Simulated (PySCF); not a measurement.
**C3H7B (SMILES C=CBC) at MP2/ANO-RCC-VDZ (sfX2C)**

Aim: the vertical ionisation energy of C3H7B at MP2/ANO-RCC-VDZ (sfX2C), from 2 runs. The job is set up through a Python script.

The results are computed with PySCF 2.14.0.

### Step 1. The system as given

C3H7B has 11 atoms, charge 0, and is taken as a singlet. SMILES: `C=CBC`. The coordinates come from a PBE0-D4/def2-TZVP relaxation. This is one conformer, not always the lowest.

Bond lengths: C1–C2 1.337 Å, C2–B3 1.544 Å, B3–C4 1.560 Å, C1–H5 1.087 Å, C1–H6 1.087 Å, C2–H7 1.091 Å, B3–H8 1.203 Å, C4–H9 1.098 Å, C4–H10 1.090 Å, C4–H11 1.098 Å. Some angles: C1–C2–B3 121.1°, C2–B3–C4 121.9°, C1–C2–H7 117.6°, B3–C2–H7 121.2°, C2–C1–H5 123.0°, C2–C1–H6 120.6°, C2–B3–H8 116.7°, C4–B3–H8 121.5°, B3–C4–H9 109.7°, B3–C4–H10 115.5°.

### Step 2. A single-point energy at MP2/ANO-RCC-VDZ (sfX2C)

Contents of job.py:

```python
from pyscf import gto, scf, mp

system = gto.M(
    atom=[
    ('C', (-1.811200, 0.396800, 0.970100)),
    ('C', (-0.942800, -0.124700, 0.097600)),
    ('B', (0.556800, 0.239600, 0.148600)),
    ('C', (1.587000, -0.368900, -0.853000)),
    ('H', (-2.871700, 0.158400, 0.964800)),
    ('H', (-1.475800, 1.092700, 1.734300)),
    ('H', (-1.331100, -0.818800, -0.648500)),
    ('H', (0.894500, 1.017600, 1.001800)),
    ('H', (1.279900, -0.144300, -1.882900)),
    ('H', (2.618100, -0.040700, -0.722200)),
    ('H', (1.561700, -1.464800, -0.790200)),
],
    spin=0,
    verbose=3,
    max_memory=1860,
    charge=0,
    basis='ano-rcc-vdz',
)

hf = scf.RHF(system)
hf = hf.x2c()
hf.conv_tol = 1e-10
hf.kernel()
if not hf.converged:
    hf = hf.newton().run(hf.mo_coeff, hf.mo_occ)

pt = mp.MP2(hf, frozen=4).run()
energy = pt.e_tot
print('Final energy', energy)
```

On the command line:

```bash
OMP_NUM_THREADS=1 python job.py
```

What it wrote:

```text
converged SCF energy = -142.36655722096
E(RMP2) = -142.68089261305  E_corr = -0.314335392090001
E(SCS-RMP2) = -142.685342546562  E_corr = -0.318785325602581
Final energy -142.68089261304985
```

It took 5.1 s on 1 thread of Arm Neoverse V1, shared host; peak memory 0.15 GiB.

### Step 3. The doublet cation

Contents of run.py:

```python
from pyscf import gto, scf, mp

mol = gto.M(
    atom='''
C       -1.811200       0.396800       0.970100
C       -0.942800      -0.124700       0.097600
B        0.556800       0.239600       0.148600
C        1.587000      -0.368900      -0.853000
H       -2.871700       0.158400       0.964800
H       -1.475800       1.092700       1.734300
H       -1.331100      -0.818800      -0.648500
H        0.894500       1.017600       1.001800
H        1.279900      -0.144300      -1.882900
H        2.618100      -0.040700      -0.722200
H        1.561700      -1.464800      -0.790200
''',
    basis='ano-rcc-vdz',
    spin=1,
    charge=1,
    max_memory=1860,
    verbose=3,
)

mf = scf.UHF(mol)
mf = mf.sfx2c1e()
mf.conv_tol = 1e-10
mf.kernel()
if not mf.converged:
    mf = mf.newton().run(mf.mo_coeff, mf.mo_occ)

pt = mp.MP2(mf, frozen=4).run()
e_tot = pt.e_tot
print('E(%s) = %.9f' % ('MP2', e_tot))
```

On the command line:

```bash
OMP_NUM_THREADS=1 python run.py
```

What it wrote:

```text
converged SCF energy = -142.026102135759  <S^2> = 0.75324343  2S+1 = 2.0032408
E(UMP2) = -142.296323945476  E_corr = -0.270221809716745
E(SCS-UMP2) = -142.302049943875  E_corr = -0.275947808115916
E(MP2) = -142.296323945
```

Run time: 5.1 s. Hardware: 1 thread of Arm Neoverse V1, shared host; peak memory 0.15 GiB.

### Step 4. Results

Level: MP2/ANO-RCC-VDZ (sfX2C), 4 core orbitals frozen.

```
                                                                  quantity          value
                                               singlet C3H7B: total energy  -142.68089 Eh
                       singlet C3H7B: dipole moment (Hartree–Fock density)         0.73 D
                        singlet C3H7B: HOMO energy (Hartree–Fock orbitals)      -10.55 eV
                        singlet C3H7B: LUMO energy (Hartree–Fock orbitals)        2.27 eV
                      singlet C3H7B: HOMO–LUMO gap (Hartree–Fock orbitals)       12.82 eV
                singlet C3H7B: correlation energy (4 core orbitals frozen)     -314.3 mEh
                                              doublet cation: total energy  -142.29632 Eh
doublet cation: HOMO energy (Hartree–Fock orbitals) (highest over α and β)      -17.67 eV
 doublet cation: LUMO energy (Hartree–Fock orbitals) (lowest over α and β)       -8.11 eV
               doublet cation: correlation energy (4 core orbitals frozen)     -270.2 mEh
                         doublet cation: ⟨S²⟩ of the reference determinant          0.753
                        vertical ionisation energy (to the doublet cation)      10.465 eV
```

The vertical ionisation energy comes to 10.46 eV (241 kcal/mol).
